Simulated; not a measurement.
# GeF+ (singlet): inputs that go wrong

3 inputs are run for GeF+ (singlet) as typed; the log has to tell whether the result can be used and what must change.

The runs use an electronic-structure code, Gaussian basis; the settings change from run to run.

8 further runs of the same task are left out: 4 for a known fault of the program, 4 set aside as unsound or not needed.

### 1 The geometry

The geometry is a PBE0/def2-TZVP stationary point (not a proven minimum). No spin-orbit coupling is included. The filled d shell of Ge may be among the frozen orbitals whatever the setting's name suggests; the logs give the count.

2 atoms, charge 1, spin multiplicity 1.

Atoms are counted from 1 here; the program's logs count them from 0.

Bond lengths: Ge1–F2 1.676 Å.

### 2 Input 1

in.yaml

```yaml
crystal:
  periodic: [false, false, false]
  atoms:
    - {symbol: Ge, position_ang: [0.000000, 0.000000, 0.000000]}
    - {symbol: F, position_ang: [0.000000, 0.000000, 1.676300]}
basis:
  gaussian: {orbitals: 6-31G}
total_charge: 1
magnetization: {spin_polarized: false}
correlation: {method: fic_mrcisd_q, electrons: valence}
```

Run with:

```
dft run in.yaml --threads 1 --pin off --events-out ev --progress --plain --max-ram 2393MiB
```

What it wrote:

```text
Error: this correlation method needs an active space: name one as the reference
```

It took 0.03 s on 1 thread of Arm Neoverse V1, shared host.

**Diagnosis.** The run was refused. This method needs an active space and has none. To mend it, add an active_space block.

### 3 Input 2

in.yaml

```yaml
crystal:
  periodic: [false, false, false]
  atoms:
    - {symbol: Ge, position_ang: [0.000000, 0.000000, 0.000000]}
    - {symbol: F, position_ang: [0.000000, 0.000000, 1.676300]}
basis:
  gaussian: {orbitals: STO-3G}
total_charge: 1
magnetization: {spin_polarized: false}
correlation: {method: afqmc, electrons: outside_noble_gas}
scf: {lower_state_search: off}
```

Launched as before.

What it wrote:

```text
Error: YAML parse error: error: line 10 column 23: unknown variant `afqmc`, expected one of mp2, rpa, ccsd, ccsd_t, bccd, bccd_t, ccsdt, ccsdt_q, ccsdt_q_b, ccsdtq, fci, sc_nevpt2, fic_nevpt4_sd, fic_mrcisd_q, fic_mrcisd_q_relaxed
  --> <input>:10:23
   |
 8 | total_charge: 1
 9 | magnetization: {spin_polarized: false}
10 | correlation: {method: afqmc, electrons: outside_noble_gas}
   |                       ^ unknown variant `afqmc`, expected one of mp2, rpa, ccsd, ccsd_t, bccd, bccd_t, ccsdt, ccsdt_q, ccsdt_q_b, ccsdtq, fci, sc_nevpt2, fic_nevpt4_sd, fic_mrcisd_q, fic_mrcisd_q_relaxed
11 | scf: {lower_state_search: off}
   |
```

Run time: 0.03 s. Hardware: 1 thread of Arm Neoverse V1, shared host.

What is wrong: The run was refused. The method's name isn't one that the program knows. To mend it, name one from the list in the message.

### 4 Input 3

in.yaml

```yaml
crystal:
  periodic: [false, false, false]
  atoms:
    - {symbol: Ge, position_ang: [0.000000, 0.000000, 0.000000]}
    - {symbol: F, position_ang: [0.000000, 0.000000, 1.676300]}
basis:
  gaussian: {orbitals: cc-pVDZ}
total_charge: 1
correlation: {active_space: {window: {electrons: 2, orbitals: 2}}}
magnetization: {spin_polarized: true, initial_magnetization: 0}
```

Launched as before.

What it wrote:

```text
Error: invalid value for `correlation.active_space`: it starts from restricted Hartree–Fock orbitals; set hamiltonian.xc: hf without magnetization.spin_polarized
```

Wall time 0.03 s (1 thread of Arm Neoverse V1, shared host).

**Diagnosis.** The run was refused. An active space is asked on unrestricted orbitals. Cure: drop spin_polarized: true.

### 5 Summary

```
input                 level    ended                                               cause    time
    1  'fic_mrcisd_q'/6-31G  refused      this method needs an active space and has none  0.03 s
    2        'afqmc'/STO-3G  refused  the method's name isn't one that the program knows  0.03 s
    3   CASSCF(2,2)/cc-pVDZ  refused   an active space is asked on unrestricted orbitals  0.03 s
```

3 refused.
